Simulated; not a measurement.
# C₂H₇ClSn, SMILES [CH3][SnH2][CH2]Cl: energies of removing a hydrogen

Computed with the Python package of the program (0.2.0).

Contents of `c2h7clsn.xyz`:
```text
11

C    -0.90590    1.44650   -0.20070
Sn    0.04320   -0.30390   -0.82690
C     0.97760   -1.17930    0.85980
Cl   -0.13200   -1.53820    2.11310
H    -1.71010    1.23710    0.54140
H    -1.45390    1.97010   -1.08950
H    -0.18690    2.20310    0.21420
H     1.28340    0.10170   -2.04920
H    -1.11890   -1.41050   -1.43680
H     1.75780   -0.46770    1.30790
H     1.51100   -2.11590    0.58730
```

At the Python prompt:
```pycon
>>> import dft as az
>>> BASIS = "def2-SVP"
>>> XC = "R2SCAN0"
>>> def single_point(molecule, charge=0, unpaired=0):
...     calc = molecule.calculation().basis(gaussian=BASIS).functional(XC)
...     if charge:
...         calc = calc.charge(charge)
...     if unpaired:
...         calc = calc.spin("collinear", total=unpaired)
...     report = calc.run(threads=1, pin="off").report
...     if report["published_state_doubts"]:
...         print("  doubts:", report["published_state_doubts"])
...     return report["free_energy_ev"]
...
>>> def without(molecule, index):
...     rest = az.Crystal.molecule()
...     for i, site in enumerate(molecule.cartesian_sites):
...         if i != index:
...             rest = rest.atom(site.symbol, site.position_ang)
...     return rest
...
>>> geometry = az.Crystal.molecule_from_extxyz("c2h7clsn.xyz")
>>> whole = single_point(geometry, 0)
>>> hydrogen = single_point(az.Crystal.molecule().atom("H", (0, 0, 0)), 0, 1)
>>> print(f"E(molecule) = {whole:.5f} eV, E(H) = {hydrogen:.5f} eV")
E(molecule) = -20534.66809 eV, E(H) = -13.58464 eV
>>> for index in [6, 8, 10]:
...     radical = single_point(without(geometry, index), 0, 1)
...     print(f"H{index}: homolysis {96.485332 * (radical + hydrogen - whole):.1f} kJ/mol")
...
H6: homolysis 467.2 kJ/mol
H8: homolysis 322.0 kJ/mol
H10: homolysis 426.1 kJ/mol
```

What to keep in mind:
- Total energies depend on the basis set; only differences at equal settings carry meaning.
- The geometry is a force-field or estimated start, not a minimum of this method, and the basis set is short of its limit. All parts are taken at fixed geometry, without zero-point energy.
- def2 sets replace the cores of elements past krypton by effective core potentials.
- The spin-orbit lowering of heavy atoms is left out.
- Wall time of the script: 53 s on 1 thread of Arm Neoverse V2, on a shared host, peak memory 0.43 GiB.
